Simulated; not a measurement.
What does this script print? It uses an electronic-structure code through its Python package.

`ip_ch5bosi.py`
```python
# -*- coding: utf-8 -*-
"""Vertical ionisation energy and electron affinity of CH5BOSi."""

from dataclasses import dataclass

import dft as az


@dataclass
class Options:
    basis_set: str = "def2-SVPD"
    xc: str = "pbe0"


settings = Options()


def single_point(molecule, charge=0, unpaired=0):
    calc = (
        molecule.calculation()
        .basis(gaussian=settings.basis_set)
        .functional(settings.xc)  # exchange and correlation
        .accuracy("high")  # preset for grids and thresholds
    )
    if charge:
        calc = calc.charge(charge)
    if unpaired:
        calc = calc.spin("collinear", total=unpaired)
    return calc.run(threads=1).report["free_energy_ev"]

geometry_ang = [
    ("B", (-0.3722, 1.6414, -0.1713)),
    ("Si", (0.6895, 0.1179, 0.0801)),
    ("C", (-0.1579, -1.5058, -0.1915)),
    ("O", (-0.1045, -1.011, 1.0979)),
    ("H", (-0.8405, 1.9282, -1.2754)),
    ("H", (-0.6862, 2.3987, 0.7315)),
    ("H", (2.0937, 0.2267, 0.5988)),
    ("H", (-1.0819, -1.471, -0.6739)),
    ("H", (0.5485, -2.3714, -0.2133)),
]
system = az.Crystal.molecule()
for symbol, xyz in geometry_ang:
    system = system.atom(symbol, xyz)

# delta-SCF style differences, no relaxation
parent = single_point(system, 0, 0)
cation = single_point(system, 1, 1)
print(f"E(N)   = {parent:.5f} eV")
print(f"E(N-1) = {cation:.5f} eV  (1 unpaired)")
print(f"vertical ionisation energy {cation - parent:.3f} eV")
anion = single_point(system, -1, 1)
print(f"E(N+1) = {anion:.5f} eV  (1 unpaired)")
print(f"vertical electron affinity {parent - anion:.3f} eV" + ("" if anion < parent else " (unbound in this basis)"))
print(f"fundamental gap IP - EA = {cation + anion - 2 * parent:.3f} eV")
```

```console
$ python ip_ch5bosi.py
E(N)   = -11703.85940 eV
E(N-1) = -11694.70566 eV  (1 unpaired)
vertical ionisation energy 9.154 eV
E(N+1) = -11705.09742 eV  (1 unpaired)
vertical electron affinity 1.238 eV
fundamental gap IP - EA = 7.916 eV
```

At this unrelaxed geometry removing an electron costs 9.15 eV and adding one releases 1.24 eV.

These settings explore the input space; basis and method may be short of convergence. The geometry is a force-field or estimated start, not a minimum of this method, and the basis set is short of its limit. All parts are taken at fixed geometry, without zero-point energy. At an unrelaxed start these energies can be a whole eV from those at the minimum, and a small affinity can change sign. Finished in 75 s on 1 thread of Arm Neoverse V1 (shared host), peak memory 0.69 GiB.

(A comment or docstring line of the script was reworded after the run, the code is as it ran; lines on the test bed's own set-up are left out of the output.)
